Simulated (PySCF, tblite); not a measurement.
# C5H8OSi2: excited states, first hyperpolarisability

Aim: compute the excited states, first hyperpolarisability of C5H8OSi2 (`O=CC1=CC=C([SiH3])[SiH2]1`).

Programs: tblite 0.8.0 and PySCF 2.14.0, with routines of our own; each step states its level. All values are computed. Atoms count from 0.

## Step 1: The system as given

16 atoms, charge 0, multiplicity 1; geometry from: force field or distance geometry start.

## Step 2: Relaxing the molecule with GFN2-xTB

What the job is given:

```
{"job": {"kind": "relax", "xc": "GFN2-xTB", "basis": "xTB"}, "charge": 0, "multiplicity": 1}
O     -3.512600     1.078700    -0.061700
C     -2.957000     0.158200     0.489700
C     -1.504000    -0.096200     0.383700
C     -0.851800    -1.093000     0.971200
C      0.578400    -1.136600     0.714800
C      1.020100    -0.155700    -0.104400
Si     2.653800     0.255600    -0.742000
Si    -0.386300     0.990400    -0.636900
H     -3.499500    -0.562000     1.136400
H     -1.311100    -1.847400     1.624200
H      1.201200    -1.909600     1.141100
H      2.662900     0.201600    -2.219000
H      3.649200    -0.719500    -0.224500
H      3.069900     1.607800    -0.304000
H     -0.620000     0.885500    -2.102400
H     -0.200600     2.351200    -0.077600
```

Command:

```bash
OMP_NUM_THREADS=1 python excited_run.py task.json out
```

The driver reads the jobs from task.json and runs them one after another.

Output:

```text
step      E/eV     max force
  0    -604.59219    2.530
  1    -604.69985    1.229
  2    -604.73480    0.432
  3    -604.74853    0.365
  4    -604.76279    0.393
  5    -604.77427    0.288
  6    -604.78171    0.279
  7    -604.78650    0.175
  8    -604.79070    0.171
  9    -604.79694    0.221
 10    -604.80288    0.233
 11    -604.80741    0.168
 12    -604.81003    0.137
 13    -604.81230    0.140
 14    -604.81529    0.137
 15    -604.81927    0.185
 16    -604.82316    0.163
 17    -604.82603    0.144
 18    -604.82837    0.148
 19    -604.83054    0.142
 20    -604.83241    0.129
 21    -604.83419    0.116
 22    -604.83625    0.122
 23    -604.83872    0.145
 24    -604.84122    0.139
 25    -604.84325    0.094
 26    -604.84485    0.100
 27    -604.84631    0.105
 28    -604.84765    0.082
 29    -604.84860    0.056
 30    -604.84912    0.049
 31    -604.84944    0.052
 32    -604.84973    0.047
 33    -604.84998    0.037
 34    -604.85018    0.031
 35    -604.85033    0.039
 36    -604.85046    0.037
 37    -604.85056    0.024
 38    -604.85062    0.015
 39    -604.85065    0.017
 40    -604.85066    0.016
 41    -604.85068    0.010
```

Along the way: (not every step is listed)

```
step  energy from step 0 (eV)  largest force (eV/Å)
   0                   0.0000                2.5304
   1                  -0.1077                1.2288
   2                  -0.1426                0.4318
   3                  -0.1563                0.3649
   4                  -0.1706                0.3926
   5                  -0.1821                0.2883
   6                  -0.1895                0.2787
   7                  -0.1943                0.1754
   8                  -0.1985                0.1713
  10                  -0.2107                0.2331
  12                  -0.2178                0.1370
  14                  -0.2231                0.1369
  16                  -0.2310                0.1631
  18                  -0.2362                0.1477
  20                  -0.2402                0.1294
  22                  -0.2441                0.1217
  24                  -0.2490                0.1393
  26                  -0.2527                0.1003
  28                  -0.2555                0.0817
  30                  -0.2569                0.0491
  32                  -0.2575                0.0468
  34                  -0.2580                0.0311
  36                  -0.2583                0.0369
  37                  -0.2584                0.0241
  38                  -0.2584                0.0150
  39                  -0.2585                0.0168
  40                  -0.2585                0.0155
  41                  -0.2585                0.0100
```

Distances of close pairs at the start and the end, largest changes first:

```
   bond  before (Å)  after (Å)  change (Å)
 C5–Si6       1.801      1.877      +0.075
  C1–C2       1.479      1.439      -0.040
 C2–Si7       1.863      1.891      +0.028
Si7–H14       1.488      1.460      -0.028
  C2–C3       1.328      1.353      +0.025
Si7–H15       1.483      1.460      -0.023
Si6–H12       1.486      1.465      -0.021
 C5–Si7       1.891      1.908      +0.017
```

The next job starts from the end point, and lists it.

## Step 3: Vibrational analysis with GFN2-xTB

What the job is given:

```
{"job": {"kind": "ir", "xc": "GFN2-xTB", "basis": "xTB"}, "charge": 0, "multiplicity": 1}
O     -3.664159     0.972968     0.050086
C     -3.002717     0.092909     0.554640
C     -1.583086    -0.059009     0.371765
C     -0.833493    -1.038120     0.929716
C      0.574633    -1.013148     0.619490
C      1.014616    -0.026497    -0.190644
Si     2.807289     0.171383    -0.709384
Si    -0.475539     1.062298    -0.673840
H     -3.479218    -0.668942     1.207873
H     -1.238562    -1.807708     1.574212
H      1.221483    -1.772516     1.038270
H      2.881588     0.081980    -2.169119
H      3.618263    -0.886243    -0.101255
H      3.279369     1.483751    -0.263143
H     -0.767092     0.996627    -2.102939
H     -0.360973     2.419211    -0.147137
```

Output:

```text
mode    cm-1     km/mol
  1      58.1      0.22
  2      67.6      3.34
  3     112.4      6.42
  4     116.2      3.90
  5     189.0      5.74
  6     229.9      0.06
  7     272.5      1.70
  8     319.2      4.40
  9     384.5      0.70
 10     473.9     10.09
 11     484.8      6.59
 12     535.2     58.50
 13     544.5     35.33
 14     581.3    133.86
 15     586.0     22.29
 16     601.2    100.17
 17     625.6     11.19
 18     702.9      3.65
 19     739.7    160.16
 20     777.6    192.22
 21     783.0    159.41
 22     786.6    564.26
 23     820.3     21.94
 24     888.2      0.33
 25     922.2      1.24
 26     992.6    103.91
 27    1079.7     93.84
 28    1223.5     25.66
 29    1240.2     45.53
 30    1284.9     62.45
 31    1368.2     10.58
 32    1508.8    120.91
 33    1593.7     84.05
 34    1705.8    468.78
 35    2247.9    327.33
 36    2251.6    272.71
 37    2256.3    123.42
 38    2291.9    155.15
 39    2294.1    501.29
 40    2719.7    194.90
 41    3042.9     26.18
 42    3053.3     70.20
```

Which atoms move in the most intense modes:

```
cm⁻¹  km/mol                         atoms
 740   160.2            H15 41 %, H14 41 %
 778   192.2            H13 44 %, H11 42 %
 787   564.3  H11 30 %, H13 29 %, H12 27 %
1706   468.8              C1 60 %, O0 38 %
2248   327.3                      H12 90 %
2252   272.7            H13 48 %, H11 46 %
2294   501.3            H14 55 %, H15 38 %
2720   194.9                       H8 94 %
```

## Step 4: Excited states: TDA CAM-B3LYP/def2-SVP

The job, as its differences from that of step 3:

```diff
@@ -1,2 +1,2 @@
-{"job": {"kind": "ir", "xc": "GFN2-xTB", "basis": "xTB"}, "charge": 0, "multiplicity": 1}
+{"job": {"kind": "states", "xc": "CAM-B3LYP", "basis": "def2-SVP", "tda": true, "soc": true, "nstates": 8, "ntriplets": 6, "nquad": 4}, "charge": 0, "multiplicity": 1}
 O     -3.664159     0.972968     0.050086
```

Level: TDA CAM-B3LYP/def2-SVP excited states, vertical, gas phase, spin-orbit mean-field couplings.

Output:

```text
coarse grid: 14728 points
cycle   1  E = -848.6999018377  dE =  1.229e+00  |g| = 8.239e-01  |ddm| = 4.384e+00
cycle   2  E = -848.4396766101  dE =  2.602e-01  |g| = 1.447e+00  |ddm| = 3.871e+00
cycle   3  E = -848.8529766380  dE = -4.133e-01  |g| = 9.771e-02  |ddm| = 2.860e+00
cycle   4  E = -848.8551847201  dE = -2.208e-03  |g| = 5.962e-02  |ddm| = 1.803e-01
cycle   5  E = -848.8561536560  dE = -9.689e-04  |g| = 9.059e-03  |ddm| = 9.170e-02
cycle   6  E = -848.8561849530  dE = -3.130e-05  |g| = 4.277e-03  |ddm| = 2.438e-02
cycle   7  E = -848.8561908921  dE = -5.939e-06  |g| = 1.930e-03  |ddm| = 1.226e-02
final grid: 134080 points
cycle   8  E = -848.9891211780  dE = -1.886e-05  |g| = 4.005e-03  |ddm| = 1.832e-02
cycle   9  E = -848.9891175878  dE =  3.590e-06  |g| = 5.731e-03  |ddm| = 9.708e-03
cycle  10  E = -848.9891253386  dE = -7.751e-06  |g| = 6.461e-04  |ddm| = 7.205e-03
cycle  11  E = -848.9891254265  dE = -8.791e-08  |g| = 2.011e-04  |ddm| = 8.552e-04
cycle  12  E = -848.9891254363  dE = -9.835e-09  |g| = 8.674e-05  |ddm| = 4.642e-04
cycle  13  E = -848.9891254390  dE = -2.657e-09  |g| = 3.052e-05  |ddm| = 1.573e-04
cycle  14  E = -848.9891254394  dE = -3.813e-10  |g| = 9.689e-06  |ddm| = 8.289e-05
converged SCF energy = -848.9891254394

Singlet excitations
state   eV       nm        f     d(h-e)  d(exc)  Lambda  PR(NTO)  |dmu|/D   mu/D   main configurations
  1   3.5171   352.5   0.00029   1.512   2.923   0.401   1.013    4.082    2.356   H-1->L 0.84, H-1->L+1 0.14
  2   4.4054   281.4   0.34816   0.341   2.963   0.813   1.111    1.164    4.124   H->L 0.93
  3   4.6914   264.3   0.00004   0.917   2.946   0.509   1.043    2.843    5.204   H-2->L 0.93
  4   5.6458   219.6   0.00194   0.392   2.764   0.541   1.249    0.794    2.719   H-4->L 0.82
  5   6.2547   198.2   0.00038   1.828   3.320   0.427   1.226                     H-1->L+1 0.64, H-1->L 0.13, H-4->L 0.09
  6   6.4626   191.8   0.03818   0.308   3.399   0.732   1.968                     H-3->L 0.55, H->L+1 0.39
  7   6.7175   184.6   0.01381   1.489   3.333   0.400   1.116                     H-5->L 0.61, H-8->L 0.27
  8   6.9672   178.0   0.00001   1.528   3.411   0.355   1.090                     H->L+2 0.90

Triplet excitations (Tamm-Dancoff)
state   eV     d(h-e)  d(exc)  Lambda  PR(NTO)   main configurations
  1   2.2845   0.087   2.717   0.822   1.072   H->L 0.94
  2   3.0194   1.345   2.765   0.403   1.012   H-1->L 0.77, H-1->L+1 0.20
  3   4.2978   0.864   2.872   0.507   1.041   H-2->L 0.91
  4   4.3918   0.132   2.363   0.736   1.934   H-3->L 0.51, H->L+1 0.30, H-7->L 0.09
  5   5.1821   0.433   2.708   0.539   1.218   H-4->L 0.82
  6   5.7082   0.218   2.643   0.727   1.938   H->L+1 0.26, H-9->L 0.19, H-3->L 0.15
S1 - T1 = 1.2326 eV

Spin-orbit couplings |<S|Hso|T>| (cm-1)
             T1       T2       T3       T4       T5       T6
S0        0.137   47.865    3.924    0.136   14.749    0.176
S1       14.756    0.445    1.103   14.635    7.952   27.548
S2        0.023   13.412    5.265    0.062    5.041    0.050
S3        4.120    0.075    0.316   11.209   20.247    5.730
S4        5.101    7.228   20.250    7.679    1.418    8.395
S5        5.619    3.785    3.432    4.152    2.113   15.544
S6        0.028    0.736   15.831    0.061    9.569    0.011
S7        2.857    8.202   25.180    2.743    3.281    6.142
S8        3.247    2.025    5.210    1.214    0.053    4.507
T1 sublevels (cm-1): 0.000 0.000 0.013   radiative rates (1/s): 0.00485 2.21e-05 0.155
```

Wall time 70 s (1 thread of Intel Xeon Platinum 8259CL at 2.50GHz, shared host); peak memory 0.82 GiB.

Key values:

```
  quantity    value
S1 less T1  1.23 eV
```

## Step 5: First hyperpolarisability: quadratic response B3LYP/def2-SVPD

The job, as its differences from that of step 4:

```diff
@@ -1,2 +1,2 @@
-{"job": {"kind": "states", "xc": "CAM-B3LYP", "basis": "def2-SVP", "tda": true, "soc": true, "nstates": 8, "ntriplets": 6, "nquad": 4}, "charge": 0, "multiplicity": 1}
+{"job": {"kind": "beta", "xc": "B3LYP", "basis": "def2-SVPD", "wavelengths": [1550, 1064, 694.3]}, "charge": 0, "multiplicity": 1}
 O     -3.664159     0.972968     0.050086
```

With the program's defaults for keys left out, this is: quadratic response B3LYP/def2-SVPD first hyperpolarisability, Taylor convention, gas phase.

Output:

```text
coarse grid: 14728 points
cycle   1  E = -848.9084978116  dE =  1.017e+00  |g| = 8.126e-01  |ddm| = 7.298e+00
cycle   2  E = -848.2819422283  dE =  6.266e-01  |g| = 1.870e+00  |ddm| = 8.879e+00
cycle   3  E = -849.0388320005  dE = -7.569e-01  |g| = 2.375e-01  |ddm| = 7.923e+00
cycle   4  E = -849.0502639835  dE = -1.143e-02  |g| = 1.259e-01  |ddm| = 7.111e-01
cycle   5  E = -849.0544347604  dE = -4.171e-03  |g| = 3.999e-02  |ddm| = 3.196e-01
cycle   6  E = -849.0548495977  dE = -4.148e-04  |g| = 1.293e-02  |ddm| = 8.981e-02
cycle   7  E = -849.0548951887  dE = -4.559e-05  |g| = 3.086e-03  |ddm| = 2.823e-02
cycle   8  E = -849.0548974721  dE = -2.283e-06  |g| = 1.082e-03  |ddm| = 8.818e-03
final grid: 134080 points
cycle   9  E = -849.1852746796  dE = -2.295e-05  |g| = 5.420e-03  |ddm| = 1.298e-01
cycle  10  E = -849.1852528760  dE =  2.180e-05  |g| = 1.109e-02  |ddm| = 2.702e-02
cycle  11  E = -849.1852816605  dE = -2.878e-05  |g| = 1.578e-03  |ddm| = 1.868e-02
cycle  12  E = -849.1852822391  dE = -5.787e-07  |g| = 2.740e-04  |ddm| = 3.218e-03
cycle  13  E = -849.1852822556  dE = -1.648e-08  |g| = 1.098e-04  |ddm| = 6.911e-04
cycle  14  E = -849.1852822580  dE = -2.336e-09  |g| = 5.458e-05  |ddm| = 3.536e-04
cycle  15  E = -849.1852822589  dE = -8.945e-10  |g| = 1.064e-05  |ddm| = 1.684e-04
converged SCF energy = -849.1852822589

Lowest singlets (eV, f): 3.0736 0.0002  3.8691 0.2570  4.2832 0.0000

First hyperpolarisability (au)
process     nm      |vector|   parallel      HRS      DR
static         -      338.02       99.4     155.25   3.753
shg       1550.0      463.94     146.66     207.04   4.035
eope      1550.0      374.74     113.08          -       -
shg       1064.0      687.32     232.41     299.26   4.318
eope      1064.0      421.79     130.74          -       -
eope       694.3      579.29      190.7          -       -
```

It took 86 s on 1 thread of Intel Xeon Platinum 8259CL at 2.50GHz, shared host; peak memory 0.94 GiB.

Warnings kept with the result: second harmonic within 0.3 eV of the first excitation or beyond it: left out.

## Step 6: Summary of results

```
                                             quantity                                                value
            strongest single infrared mode (GFN2-xTB)                                 787 cm⁻¹, 564 km/mol
                         zero-point energy (GFN2-xTB)                                        64.0 kcal/mol
          S1 less T1 (step 4, TDA CAM-B3LYP/def2-SVP)                                              1.23 eV
β vector (step 5, quadratic response B3LYP/def2-SVPD)  static 338, SHG 1550.0 nm 464, SHG 1064.0 nm 687 au
```

No mode is imaginary among the 42: a minimum at this level. Unscaled tight-binding wavenumbers are off by several per cent, some by more. Its intensities can rank the bands wrongly. In step 4, the number of triplets below S1 is 2, and the largest singlet-triplet spin-orbit coupling is S0–T2, 47.87 cm⁻¹. β grows from 338 au (static) to 687 au for doubling at 1064.0 nm: normal dispersion, which grows as twice the photon energy moves toward the bright states.
